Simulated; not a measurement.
**CaGe2Pd2: one candidate structure**

Aim: relax CaGe2Pd2 from this start, Y2AlSi2 type (Immm, No. 71), and see where it ends.

Computed with an electronic-structure code (DFT PBE, scalar-relativistic, plane waves, PAW, unless a step's input says otherwise).

**1. The starting structure**

The structure is orthorhombic, space group Immm (No. 71). The conventional cell has a = 3.976 Å, b = 5.643 Å, c = 8.505 Å, α = 90.00°, β = 90.00°, γ = 90.00°. Ca (site symmetry mmm) is surrounded by 4 Pd at 2.57 Å. Ge (site symmetry mm2) has 6 Pd at 2.93 to 2.95 Å and 4 Ca at 3.16 to 3.35 Å as nearest neighbours. Pd (site symmetry m2m) has 1 Pd at 2.37 Å and 2 Ca at 2.57 Å as nearest neighbours.

As a file:

```cif
data_structure
_symmetry_space_group_name_H-M 'Immm'
_symmetry_Int_Tables_number 71
_cell_length_a 3.9761
_cell_length_b 5.6431
_cell_length_c 8.5049
_cell_angle_alpha 90.000
_cell_angle_beta 90.000
_cell_angle_gamma 90.000
_cell_volume 190.83
loop_
_atom_site_label
_atom_site_type_symbol
_atom_site_symmetry_multiplicity
_atom_site_Wyckoff_symbol
_atom_site_fract_x
_atom_site_fract_y
_atom_site_fract_z
_atom_site_occupancy
Ca1 Ca 2 a 0.00000 0.00000 0.00000 1
Ge1 Ge 4 j 0.00000 0.50000 0.78855 1
Pd1 Pd 4 h 0.50000 0.71020 0.00000 1
```

**2. Probe: one point at the start**

input.yaml reads:

```yaml
crystal:
  lattice:
    - [-1.988051739, 2.8215608385, 4.2524672137]
    - [1.988051739, -2.8215608385, 4.2524672137]
    - [1.988051739, 2.8215608385, -4.2524672137]
  atoms:
    - { symbol: Ca, position: [0.0, 0.0, 0.0] }
    - { symbol: Ge, position: [0.28855, 0.78855, 0.5] }
    - { symbol: Ge, position: [0.71145, 0.21145, 0.5] }
    - { symbol: Pd, position: [0.7102, 0.5, 0.2102] }
    - { symbol: Pd, position: [0.2898, 0.5, 0.7898] }
basis:
  ecutwfc: 420
kpoints:
  mp_grid: { grid: [6, 6, 6] }
hamiltonian:
  xc: pbe
scf:
  occupations: { method: gaussian, width: 0.1 }
  lower_state_search: "off"
output:
  forces: true
  stress: true
  eigenvalues: true
```

The run is started by

```sh
$ dft run input.yaml --threads 1 --pin off --max-ram 2560MiB --backend cpu --events-out ev --progress --plain --runs-dir out
```

Standard output (excerpt; [...] marks lines left out):

```text
[...]
SCF converged after 8 iterations
Free energy (F): -24352.793437 eV
[...]
E sigma→0 (E₀):  -24352.786412 eV
Entropy (-TS):   -0.014050 eV (-2.810 meV/atom)
Fermi energy:    12.837382 eV
[...]
--- Forces (eV/Å), atoms counted from 1 ---
  atom   1  Ca     0.00000000     0.00000000    -0.00000000
  atom   2  Ge     0.00000000     0.00000000     0.39248279
  atom   3  Ge     0.00000000     0.00000000    -0.39248279
  atom   4  Pd     0.00000000     1.63094468     0.00000000
  atom   5  Pd     0.00000000    -1.63094468     0.00000000
[...]
--- Stress (GPa, compression-positive) ---
       10.737381       0.000000       0.000000
        0.000000      14.732075       0.000000
        0.000000       0.000000      -7.713726
  P = ⅓ Tr σ = 5.9186 GPa (59.186 kbar)
--- Band table (eV; the first three rows and the last of 46) ---
[...]
```

Run time: 12 s. Hardware: 1 thread of Arm Neoverse V1, shared host; peak memory 0.46 GiB.

Read-out: pressure 5.9 GPa, largest force 1.63 eV/Å, gap on this mesh none (metal). With stress or forces this large, a rough relaxation on a coarse mesh goes ahead of the careful one.

(Continued in part 2 of 4.)
